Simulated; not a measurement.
**C2H4BrF: an energy map over bond length C1–H5 and angle C2–C1–H5**

Program: an electronic-structure code. Level of theory: RKS PBE-D4/def2-SVP. These are calculated values, not measurements.

### 1 Where the work starts

SMILES `CC(F)Br`, 8 atoms, charge 0, spin multiplicity 1.

Atoms are counted from 1 here; the program's logs count them from 0.

Bond lengths: C1–C2 1.509 Å, C1–H5 1.106 Å, C1–H6 1.110 Å, C1–H7 1.107 Å, C2–F3 1.365 Å, C2–Br4 1.989 Å, C2–H8 1.110 Å. Angles: C2–C1–H5 110.8°, C2–C1–H6 109.0°, C2–C1–H7 110.4°, H5–C1–H6 108.9°, H5–C1–H7 109.0°, H6–C1–H7 108.8°, C1–C2–F3 110.7°, C1–C2–Br4 110.8°, C1–C2–H8 113.4°, F3–C2–Br4 108.9°, F3–C2–H8 108.8°, Br4–C2–H8 103.9°.

Geometry (Å):

```csv
atom,x (Å),y (Å),z (Å)
C1,0.0991,0.8070,0.0536
C2,-0.0986,-0.6875,0.1109
F3,0.9530,-1.2902,0.7382
Br4,-0.2777,-1.4463,-1.7193
H5,-0.7597,1.2977,-0.4401
H6,0.1917,1.1991,1.0880
H7,1.0232,1.0521,-0.5049
H8,-1.0388,-0.9891,0.6175
```

This geometry comes from a loose relaxation at PBE in a small basis, which is not shown.

### 3 The grid

First coordinate, bond length C1–H5: 15 values from 0.973 to 1.382 Å. Second coordinate, angle C2–C1–H5: 15 values from 75.8 to 145.8 °.

Nothing else is relaxed (all other coordinates rigid). Energies count from the relaxed molecule at the same level.

(The set-up runs are not shown.)

### 4 The run at bond length C1–H5 = 1.324 Å, angle C2–C1–H5 = 130.8°

Input file input.yaml:

```yaml
crystal:
  periodic: [false, false, false]
  atoms:
    - { symbol: C, position_ang: [0.098919, 0.807301, 0.053141] }
    - { symbol: C, position_ang: [0.366876, -0.648216, 0.347342] }
    - { symbol: F, position_ang: [1.558258, -0.798251, 0.995945] }
    - { symbol: Br, position_ang: [0.413888, -1.706076, -1.335618] }
    - { symbol: H, position_ang: [-0.929547, 1.395361, -0.537978] }
    - { symbol: H, position_ang: [0.192448, 1.198992, 1.08729] }
    - { symbol: H, position_ang: [1.023175, 1.050048, -0.505664] }
    - { symbol: H, position_ang: [-0.430619, -1.134949, 0.945385] }
basis:
  gaussian: { orbitals: def2-SVP }
hamiltonian:
  xc: pbe
  dispersion: d4
output:
  forces: true
```

Started as:

```console
dft run input.yaml --threads 1 --pin off --max-ram 2560MiB --backend cpu --events-out ev --progress --plain --runs-dir out
```

What time and memory should one allow on 1 thread of Arm Neoverse N1, shared host?

About 4.1 s, with a peak of 0.12 GiB.
